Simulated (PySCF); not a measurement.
# PBE/pc-1 run of Si2H5ClO (SMILES O[SiH2][SiH2]Cl)

What is the vertical singlet–triplet gap of Si2H5ClO at PBE/pc-1? 

The calculation is run with PySCF 2.14.0.

### 1 The structure to begin with

The species is Si2H5ClO (9 atoms), meant as a singlet with charge 0. As SMILES, `O[SiH2][SiH2]Cl`. The coordinates come from a PBE0-D4/def2-TZVP relaxation. This is one conformer, not always the lowest.

Bond lengths: O1–Si2 1.649 Å, Si2–Si3 2.349 Å, Si3–Cl4 2.078 Å, O1–H5 0.960 Å, Si2–H6 1.483 Å, Si2–H7 1.490 Å, Si3–H8 1.485 Å, Si3–H9 1.485 Å. Some angles: O1–Si2–Si3 108.5°, Si2–Si3–Cl4 104.0°, O1–Si2–H6 106.8°, O1–Si2–H7 112.2°, Si3–Si2–H6 112.3°, Si3–Si2–H7 108.1°, Si2–O1–H5 116.5°, Si2–Si3–H8 114.2°, Si2–Si3–H9 114.4°, Cl4–Si3–H8 107.0°.

### 2 The energy at PBE/pc-1

job.py

```python
# O[SiH2][SiH2]Cl
from pyscf import gto, dft

mol = gto.Mole()
mol.atom = '''
O     -1.940600     0.469000    -0.094400
Si    -0.430800     0.947000     0.365300
Si     1.118900    -0.645500    -0.395400
Cl     0.206900    -2.468800     0.006900
H     -2.152000    -0.459100     0.028600
H     -0.204500     2.284700    -0.234700
H     -0.300400     1.050600     1.846400
H      1.369800    -0.599200    -1.858100
H      2.421200    -0.625100     0.318400
'''
mol.basis = 'pc-1'
mol.verbose = 3
mol.max_memory = 1860
mol.spin = 0
mol.build()

mf = dft.RKS(mol, xc='pbe')
mf.conv_tol = 1e-10
mf.grids.level = 4
mf.kernel()
if not mf.converged:
    mf = mf.newton().run(mf.mo_coeff, mf.mo_occ)

energy = mf.e_tot
print('Final energy', energy)
```

The run is started by

```
$ OMP_NUM_THREADS=1 python job.py
```

The log of the run:

```text
converged SCF energy = -1116.9076346815
Final energy -1116.9076346814961
```

Wall time 20 s (1 thread of Intel Xeon Platinum 8259CL at 2.50GHz (Skylake/Cascade Lake), shared host); peak memory 0.47 GiB.

### 3 The triplet, same level

job.py

```python
from pyscf import gto, dft

molecule = gto.Mole()
molecule.atom = [
    ('O', (-1.940600, 0.469000, -0.094400)),
    ('Si', (-0.430800, 0.947000, 0.365300)),
    ('Si', (1.118900, -0.645500, -0.395400)),
    ('Cl', (0.206900, -2.468800, 0.006900)),
    ('H', (-2.152000, -0.459100, 0.028600)),
    ('H', (-0.204500, 2.284700, -0.234700)),
    ('H', (-0.300400, 1.050600, 1.846400)),
    ('H', (1.369800, -0.599200, -1.858100)),
    ('H', (2.421200, -0.625100, 0.318400)),
]
molecule.verbose = 3
molecule.spin = 2
molecule.max_memory = 1860
molecule.basis = 'pc-1'
molecule.build()

ks = dft.UKS(molecule, xc='pbe')
ks.grids.level = 4
ks.conv_tol = 1e-10
ks.kernel()
if not ks.converged:
    ks = ks.newton().run(ks.mo_coeff, ks.mo_occ)

e_final = ks.e_tot
print('Final energy', e_final)
```

The run is started by

```
$ OMP_NUM_THREADS=1 python job.py
```

The log of the run:

```text
WARN: HOMO -0.0884669953189157 >= LUMO -0.287724117100536

WARN: HOMO -0.0921349066329062 >= LUMO -0.123583114000637

WARN: HOMO -0.0845850619158228 >= LUMO -0.241029504109221

WARN: HOMO -0.0856256222364506 >= LUMO -0.240362583029945

WARN: HOMO -0.0891853683760586 >= LUMO -0.254136654880546

WARN: HOMO -0.0871228373416462 >= LUMO -0.252058806779666

WARN: HOMO -0.0882699930979443 >= LUMO -0.252318445835539

WARN: HOMO -0.0881463502735635 >= LUMO -0.252030721141117

WARN: HOMO -0.0882381641484917 >= LUMO -0.251974209360104

WARN: HOMO -0.0882065447319045 >= LUMO -0.251905580278379

WARN: HOMO -0.0882336929629908 >= LUMO -0.251926898470658

WARN: HOMO -0.0882322547708956 >= LUMO -0.251923791331476

WARN: HOMO -0.08823222856598 >= LUMO -0.251924058457428

WARN: HOMO -0.0882320863686119 >= LUMO -0.251923518961858

WARN: HOMO -0.0882323134608818 >= LUMO -0.251923918213094

converged SCF energy = -1116.73365151768  <S^2> = 2.0016643  2S+1 = 3.0011093
Final energy -1116.7336515176773
```

Run time: 35 s. Hardware: 1 thread of Intel Xeon Platinum 8259CL at 2.50GHz (Skylake/Cascade Lake), shared host; peak memory 0.5 GiB.

### 4 What came out

Level: PBE/pc-1.

| quantity | value |
| --- | --- |
| singlet: total energy | -1116.90763 Eh |
| singlet: dipole moment | 0.91 D |
| singlet: HOMO energy | -6.78 eV |
| singlet: LUMO energy | -1.78 eV |
| singlet: HOMO–LUMO gap | 5.00 eV |
| triplet: total energy | -1116.73365 Eh |
| triplet: dipole moment | 0.42 D |
| triplet: HOMO energy (highest over α and β) | -2.40 eV |
| triplet: ⟨S²⟩ | 2.002 |
| vertical energy of the triplet above the singlet | 4.734 eV |

In words: At this shape the triplet lies 4.73 eV (109 kcal/mol) above the singlet. Mulliken charges (singlet) run from -0.50 on O1 to +0.50 on Si2; they depend strongly on the basis. Mulliken charges (triplet) run from -0.39 on O1 to +0.31 on Si2.
